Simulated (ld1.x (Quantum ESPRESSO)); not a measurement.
# Pseudopotential generation for radium: TM, PBE, part 2 of 2

Task: generate the file, and judge it by its errors in other configurations, its logarithmic derivatives, its ghosts and its cutoff.

ld1.x (Quantum ESPRESSO) 7.5; PBE, scalar-relativistic. Step numbers count through all parts.

**3. Transferability test**

The input, Ra.test.in:

```
 &input
   title='Ra', zed=88., rel=1, dft='PBE', iswitch=2,
   config='[Rn] 5f-2 6d0 7s2 7p0'
 /
 &test
   file_pseudo='Ra.UPF', nconf=8,
   configts(1)='6d0 7s2 7p0',
   configts(2)='6d0 7s1 7p0',
   configts(3)='6d0 7s1.5 7p0',
   configts(4)='6d0 7s1 7p1',
   configts(5)='6d0 7s0 7p1',
   configts(6)='6d0.5 7s1.5 7p0',
   configts(7)='6d1 7s0 7p0',
   configts(8)='6d1 7s1 7p0'
 /
```

The run is started by

```console
$ ld1.x < Ra.test.in > Ra.test.out
```

Ra.test.out, the pseudopotential blocks, each with the warnings that came before it:

```text
     ---------------------- Testing the pseudopotential ----------------------

     Ra
     scalar relativistic calculation

     atomic number is 88.00   valence charge is  2.00
     dft =PBE   lsd =0 sic =0 latt =0  beta=0.20 tr2=1.0E-14
     mesh =1287 r(mesh) =  99.25211 xmin = -7.00 dx = 0.01250

     n l     nl             e AE (Ry)        e PS (Ry)    De AE-PS (Ry)
     3 2     6D   1( 0.00)       -0.09640       -0.09640        0.00000
     1 0     7S   1( 2.00)       -0.24118       -0.24118        0.00000
     2 1     7P   1( 0.00)       -0.07414       -0.07414       -0.00000

     eps = 6.8E-16  iter =  3

     Etot =  -49948.629694 Ry,  -24974.314847 Ha, -679585.727526 eV
     Etotps =    -2.666974 Ry,      -1.333487 Ha,     -36.286031 eV

     Ekin =       0.251277 Ry,       0.125638 Ha,       3.418793 eV
     Encl =      -1.993491 Ry,      -0.996745 Ha,     -27.122826 eV
     Ehrt =       0.759497 Ry,       0.379749 Ha,      10.333489 eV
     Ecxc =      -2.112176 Ry,      -1.056088 Ha,     -28.737625 eV
     (Ecc =      -1.513656 Ry,      -0.756828 Ha,     -20.594338 eV)
     Epseu=       0.427919 Ry,       0.213960 Ha,       5.822139 eV

     ---------------------- End of pseudopotential test ----------------------

     ---------------------- Testing the pseudopotential ----------------------

     Ra
     scalar relativistic calculation

     atomic number is 88.00   valence charge is  2.00
     dft =PBE   lsd =0 sic =0 latt =0  beta=0.20 tr2=1.0E-14
     mesh =1287 r(mesh) =  99.25211 xmin = -7.00 dx = 0.01250

     n l     nl             e AE (Ry)        e PS (Ry)    De AE-PS (Ry)
     3 2     6D   1( 0.00)       -0.44988       -0.45454        0.00466
     1 0     7S   1( 1.00)       -0.56642       -0.56929        0.00287
     2 1     7P   1( 0.00)       -0.34223       -0.34039       -0.00184

     eps = 9.8E-15  iter =  4

     Etot =  -49948.229465 Ry,  -24974.114732 Ha, -679580.282135 eV
     Etotps =    -2.265593 Ry,      -1.132797 Ha,     -30.824963 eV
     dEtot_ae =       0.400229 Ry
     dEtot_ps =       0.401381 Ry,   Delta E=      -0.001152 Ry

     Ekin =       0.161243 Ry,       0.080622 Ha,       2.193825 eV
     Encl =      -1.094396 Ry,      -0.547198 Ha,     -14.890020 eV
     Ehrt =       0.209168 Ry,       0.104584 Ha,       2.845874 eV
     Ecxc =      -1.828894 Ry,      -0.914447 Ha,     -24.883372 eV
     (Ecc =      -1.513656 Ry,      -0.756828 Ha,     -20.594338 eV)
     Epseu=       0.287286 Ry,       0.143643 Ha,       3.908730 eV

     ---------------------- End of pseudopotential test ----------------------

     ---------------------- Testing the pseudopotential ----------------------

     Ra
     scalar relativistic calculation

     atomic number is 88.00   valence charge is  2.00
     dft =PBE   lsd =0 sic =0 latt =0  beta=0.20 tr2=1.0E-14
     mesh =1287 r(mesh) =  99.25211 xmin = -7.00 dx = 0.01250

     n l     nl             e AE (Ry)        e PS (Ry)    De AE-PS (Ry)
     3 2     6D   1( 0.00)       -0.26505       -0.26657        0.00152
     1 0     7S   1( 1.50)       -0.39858       -0.39947        0.00090
     2 1     7P   1( 0.00)       -0.20243       -0.20195       -0.00048

     eps = 5.1E-16  iter =  7

     Etot =  -49948.470269 Ry,  -24974.235134 Ha, -679583.558436 eV
     Etotps =    -2.507326 Ry,      -1.253663 Ha,     -34.113901 eV
     dEtot_ae =       0.159425 Ry
     dEtot_ps =       0.159649 Ry,   Delta E=      -0.000223 Ry

     Ekin =       0.215064 Ry,       0.107532 Ha,       2.926098 eV
     Encl =      -1.569965 Ry,      -0.784983 Ha,     -21.360468 eV
     Ehrt =       0.449806 Ry,       0.224903 Ha,       6.119927 eV
     Ecxc =      -1.975918 Ry,      -0.987959 Ha,     -26.883737 eV
     (Ecc =      -1.513656 Ry,      -0.756828 Ha,     -20.594338 eV)
     Epseu=       0.373688 Ry,       0.186844 Ha,       5.084279 eV

     ---------------------- End of pseudopotential test ----------------------

     ---------------------- Testing the pseudopotential ----------------------

     Ra
     scalar relativistic calculation

     atomic number is 88.00   valence charge is  2.00
     dft =PBE   lsd =0 sic =0 latt =0  beta=0.20 tr2=1.0E-14
     mesh =1287 r(mesh) =  99.25211 xmin = -7.00 dx = 0.01250

     n l     nl             e AE (Ry)        e PS (Ry)    De AE-PS (Ry)
     3 2     6D   1( 0.00)       -0.16180       -0.16666        0.00486
     1 0     7S   1( 1.00)       -0.29543       -0.29869        0.00326
     2 1     7P   1( 1.00)       -0.11853       -0.11906        0.00053

     eps = 4.8E-15  iter = 10

     Etot =  -49948.457627 Ry,  -24974.228813 Ha, -679583.386435 eV
     Etotps =    -2.493769 Ry,      -1.246884 Ha,     -33.929454 eV
     dEtot_ae =       0.172067 Ry
     dEtot_ps =       0.173205 Ry,   Delta E=      -0.001138 Ry

     Ekin =       0.409566 Ry,       0.204783 Ha,       5.572435 eV
     Encl =      -1.756473 Ry,      -0.878236 Ha,     -23.898032 eV
     Ehrt =       0.643012 Ry,       0.321506 Ha,       8.748627 eV
     Ecxc =      -2.004232 Ry,      -1.002116 Ha,     -27.268960 eV
     (Ecc =      -1.513656 Ry,      -0.756828 Ha,     -20.594338 eV)
     Epseu=       0.214357 Ry,       0.107179 Ha,       2.916476 eV

     ---------------------- End of pseudopotential test ----------------------

     BEWARE! Errors in PS-KS equations
     Warning: n=1, l=0 expected 0 nodes, found 1
     Warning: n=2, l=1 expected 0 nodes, found 2
     Warning: n=3, l=2 expected 0 nodes, found 1
     ---------------------- Testing the pseudopotential ----------------------

     Ra
     scalar relativistic calculation

     atomic number is 88.00   valence charge is  2.00
     dft =PBE   lsd =0 sic =0 latt =0  beta=0.20 tr2=1.0E-14
     mesh =1287 r(mesh) =  99.25211 xmin = -7.00 dx = 0.01250

     n l     nl             e AE (Ry)        e PS (Ry)    De AE-PS (Ry)
     3 2     6D   1( 0.00)       -0.51430       -0.51430        0.00000
     1 0     7S   1( 0.00)       -0.61904       -0.61904        0.00000
     2 1     7P   1( 1.00)       -0.39418       -0.40392        0.00974  !

     eps = 9.9E-31  iter = 57

     Etot =  -49948.004637 Ry,  -24974.002319 Ha, -679577.223198 eV
     Etotps =    -1.917573 Ry,      -0.958787 Ha,     -26.089916 eV
     dEtot_ae =       0.625057 Ry
     dEtot_ps =       0.749401 Ry,   Delta E=      -0.124344 Ry

     Ekin =      -0.403918 Ry,      -0.201959 Ha,      -5.495578 eV
     Encl =       0.000000 Ry,       0.000000 Ha,       0.000000 eV
     Ehrt =       0.000000 Ry,       0.000000 Ha,       0.000000 eV
     Ecxc =      -1.513656 Ry,      -0.756828 Ha,     -20.594338 eV
     (Ecc =      -1.513656 Ry,      -0.756828 Ha,     -20.594338 eV)

     ---------------------- End of pseudopotential test ----------------------

     ---------------------- Testing the pseudopotential ----------------------

     Ra
     scalar relativistic calculation

     atomic number is 88.00   valence charge is  2.00
     dft =PBE   lsd =0 sic =0 latt =0  beta=0.20 tr2=1.0E-14
     mesh =1287 r(mesh) =  99.25211 xmin = -7.00 dx = 0.01250

     n l     nl             e AE (Ry)        e PS (Ry)    De AE-PS (Ry)
     3 2     6D   1( 0.50)       -0.08846       -0.08768       -0.00078
     1 0     7S   1( 1.50)       -0.23432       -0.23420       -0.00012
     2 1     7P   1( 0.00)       -0.07231       -0.07219       -0.00012

     eps = 4.0E-16  iter =  7

     Etot =  -49948.557130 Ry,  -24974.278565 Ha, -679584.740251 eV
     Etotps =    -2.594119 Ry,      -1.297060 Ha,     -35.294789 eV
     dEtot_ae =       0.072563 Ry
     dEtot_ps =       0.072855 Ry,   Delta E=      -0.000292 Ry

     Ekin =       0.534941 Ry,       0.267470 Ha,       7.278237 eV
     Encl =      -2.106331 Ry,      -1.053166 Ha,     -28.658097 eV
     Ehrt =       0.766309 Ry,       0.383155 Ha,      10.426168 eV
     Ecxc =      -2.136335 Ry,      -1.068167 Ha,     -29.066313 eV
     (Ecc =      -1.513656 Ry,      -0.756828 Ha,     -20.594338 eV)
     Epseu=       0.347297 Ry,       0.173649 Ha,       4.725217 eV

     ---------------------- End of pseudopotential test ----------------------

     ---------------------- Testing the pseudopotential ----------------------

     Ra
     scalar relativistic calculation

     atomic number is 88.00   valence charge is  2.00
     dft =PBE   lsd =0 sic =0 latt =0  beta=0.20 tr2=1.0E-14
     mesh =1287 r(mesh) =  99.25211 xmin = -7.00 dx = 0.01250

     n l     nl             e AE (Ry)        e PS (Ry)    De AE-PS (Ry)
     3 2     6D   1( 1.00)       -0.40653       -0.40621       -0.00032
     1 0     7S   1( 0.00)       -0.53072       -0.53145        0.00073
     2 1     7P   1( 0.00)       -0.31751       -0.31636       -0.00115

     eps = 1.0E-15  iter =  5

     Etot =  -49948.109350 Ry,  -24974.054675 Ha, -679578.647888 eV
     Etotps =    -2.145483 Ry,      -1.072741 Ha,     -29.190782 eV
     dEtot_ae =       0.520344 Ry
     dEtot_ps =       0.521491 Ry,   Delta E=      -0.001147 Ry

     Ekin =       0.910114 Ry,       0.455057 Ha,      12.382730 eV
     Encl =      -1.463499 Ry,      -0.731749 Ha,     -19.911914 eV
     Ehrt =       0.245556 Ry,       0.122778 Ha,       3.340963 eV
     Ecxc =      -1.933041 Ry,      -0.966520 Ha,     -26.300361 eV
     (Ecc =      -1.513656 Ry,      -0.756828 Ha,     -20.594338 eV)
     Epseu=       0.095387 Ry,       0.047693 Ha,       1.297800 eV

     ---------------------- End of pseudopotential test ----------------------

     ---------------------- Testing the pseudopotential ----------------------

     Ra
     scalar relativistic calculation

     atomic number is 88.00   valence charge is  2.00
     dft =PBE   lsd =0 sic =0 latt =0  beta=0.20 tr2=1.0E-14
     mesh =1287 r(mesh) =  99.25211 xmin = -7.00 dx = 0.01250

     n l     nl             e AE (Ry)        e PS (Ry)    De AE-PS (Ry)
     3 2     6D   1( 1.00)       -0.08275       -0.08183       -0.00092
     1 0     7S   1( 1.00)       -0.22924       -0.22942        0.00018
     2 1     7P   1( 0.00)       -0.07170       -0.07154       -0.00016

     eps = 3.9E-15  iter =  7

     Etot =  -49948.484125 Ry,  -24974.242063 Ha, -679583.746968 eV
     Etotps =    -2.520568 Ry,      -1.260284 Ha,     -34.294069 eV
     dEtot_ae =       0.145568 Ry
     dEtot_ps =       0.146406 Ry,   Delta E=      -0.000838 Ry

     Ekin =       0.796520 Ry,       0.398260 Ha,      10.837202 eV
     Encl =      -2.199643 Ry,      -1.099822 Ha,     -29.927674 eV
     Ehrt =       0.770130 Ry,       0.385065 Ha,      10.478153 eV
     Ecxc =      -2.156528 Ry,      -1.078264 Ha,     -29.341057 eV
     (Ecc =      -1.513656 Ry,      -0.756828 Ha,     -20.594338 eV)
     Epseu=       0.268954 Ry,       0.134477 Ha,       3.659307 eV

     ---------------------- End of pseudopotential test ----------------------
```

1 test gave no usable energy difference (6d0 7s0 7p1).

The tests as a table, with energies relative to 6d0 7s2 7p0.

```tsv
valence configuration	charge	ΔE all-electron (eV)	error AE − PS (meV)
6d0 7s1 7p0	+1	5.445	-16
6d0 7s1.5 7p0	+0.5	2.169	-3.0
6d0 7s1 7p1	0	2.341	-15
6d0.5 7s1.5 7p0	0	0.987	-4.0
6d1 7s0 7p0	+1	7.080	-16
6d1 7s1 7p0	0	1.981	-11
```

**4. Scattering by logarithmic derivatives**

Taken from the files of the generation run. The phase is arctan(r·u′/u) with u = r·R, unwrapped, with energies in Ry. A pole is an energy at which the radial function vanishes at the test radius. The pseudo phase is shifted by a multiple of π to meet the all-electron one at the reference energy. Levels narrower than the energy grid can be missing from the poles. The last column is the largest difference on the grid between −1 and +1 Ry.

| channel | radius (bohr) | reference (Ry) | poles AE | poles PS | window around the reference with phases within 0.05 rad (Ry) | largest difference near zero (rad) |
| --- | --- | --- | --- | --- | --- | --- |
| s | 4.56 | -0.24 | 0.44, 3.53 | -1.31, 0.42, 2.37 | -1.3 to 1.0 | 0.030 |
| p | 4.56 | -0.07 | -1.19, 1.20, 4.58 | -0.27, 1.62 | -0.2 to 0.1 | 3.096 |
| d | 4.56 | -0.10 | 0.21, 2.51 | 0.21, 2.36 | below 0.9 | 0.027 |
| f | 4.56 | -0.10 | 0.35, 1.86, 4.61 | 0.37, 2.10 | below 0.2 | 0.415 |

Phases (rad) along the scan:

| E (Ry) | p AE | p PS | s AE | s PS |
| --- | --- | --- | --- | --- |
| -2.00 | 1.397 | 1.402 | 1.395 | 4.534 |
| -1.52 | 1.349 | 1.372 | 1.358 | 4.493 |
| -1.04 | -1.754 | 1.322 | 1.283 | 1.287 |
| -0.56 | -1.884 | 1.206 | 1.002 | 1.002 |
| -0.08 | -2.283 | -2.283 | -1.140 | -1.141 |
| 0.40 | -4.244 | -4.104 | -1.557 | -1.563 |
| 0.88 | -4.628 | -4.556 | -1.691 | -1.721 |
| 1.36 | -4.745 | -4.675 | -1.887 | -2.313 |
| 1.84 | -4.840 | -4.739 | -3.384 | -4.520 |
| 2.32 | -5.042 | -4.795 | -4.477 | -4.701 |
| 2.80 | -6.847 | -4.871 | -4.624 | -4.804 |
| 3.28 | -7.649 | -5.058 | -4.688 | -5.034 |
| 3.76 | -7.771 | -6.607 | -4.732 | -7.310 |
| 4.24 | -7.826 | -7.605 | -4.776 | -7.714 |
| 4.72 | -7.865 | -7.746 | -4.839 | -7.798 |

**5. Plane-wave convergence, by spherical Bessel functions**

A separate test, outside the generator: the pseudo-atom's Hamiltonian at the reference potential is diagonalised in spherical Bessel functions j_l(qr) that vanish at 20 bohr, with q² up to the cutoff.

All-electron valence levels (Ry): 7s -0.2412, 7p -0.0741, 6d -0.0964. The lowest levels of each channel (Ry) by cutoff; the last column sums, over occupied levels, occupation times the distance from the level at 400 Ry. A positive value at high cutoff is not a bound level.

| cutoff (Ry) | s #1 | s #2 | p #1 | p #2 | p #3 | d #1 | f #1 | Σ f·Δε (mRy) |
| --- | --- | --- | --- | --- | --- | --- | --- | --- |
| 6 | -1.2161 | -0.2404 | -7.7830 | -0.0929 | 0.0438 | -0.0937 | 0.0831 | 1.6 |
| 8 | -1.3030 | -0.2408 | -8.7625 | -0.1024 | 0.0372 | -0.0963 | 0.0830 | 0.7 |
| 10 | -1.3073 | -0.2409 | -9.9430 | -0.1148 | 0.0251 | -0.0964 | 0.0829 | 0.5 |
| 12 | -1.3073 | -0.2411 | -11.2525 | -0.1304 | 0.0041 | -0.0964 | 0.0828 | 0.2 |
| 400 | -1.3079 | -0.2412 | -22.2797 | -0.2731 | -0.0740 | -0.0964 | 0.0820 | 0.0 |

The sum stays within 10 mRy from 6 Ry or less and within 1 mRy from 8 Ry. The sum leaves out empty levels, which can need more. Ghost test: ghost states, bound below the all-electron valence or empty levels of the same l: p at -303.1 eV, s at -17.8 eV, p at -3.7 eV.

**6. Summary of results**

This closing draws on all 2 parts.

| quantity | value |
| --- | --- |
| cutoffs for 10 and 1 mRy, occupied levels | 6 Ry or less and 8 Ry |
| bound ghosts | p at -303.13 eV, s at -17.79 eV, p at -3.72 eV |
| largest test error (AE − PS) | -16 meV, for 6d0 7s1 7p0 (1 test unsolved) |
| largest phase difference near zero energy, channels read | 3.096 rad |

In words: A bound ghost (p, s) makes it unfit for use: electrons can fall into a state that the atom doesn't have. By total energies transferability is good where solved: the largest error is 16 meV on 5.4 eV, for 6d0 7s1 7p0. Atomic tests can pass in spite of a ghost, since they solve only for the levels asked. Of the tests 1 gave no usable energy difference, which is a warning in itself. It counts as soft on the atom at that tolerance, with 6 Ry or less needed at the looser tolerance. That counts occupied waves only; other projectors can need more. Near zero energy the largest phase difference among the channels read is 3.10 rad, in the p channel. A step near π is an extra or missing state, not a misfit of shape. The pseudo curves have poles with no partner nearby in the atom's: s at -1.31 Ry, p at -0.27 Ry. All of this concerns the isolated atom, not yet a solid.

Timing: the calculation behind this took 2.3 s (wall time) on one thread of Arm Neoverse V1. The machine was shared, so the time is rough.
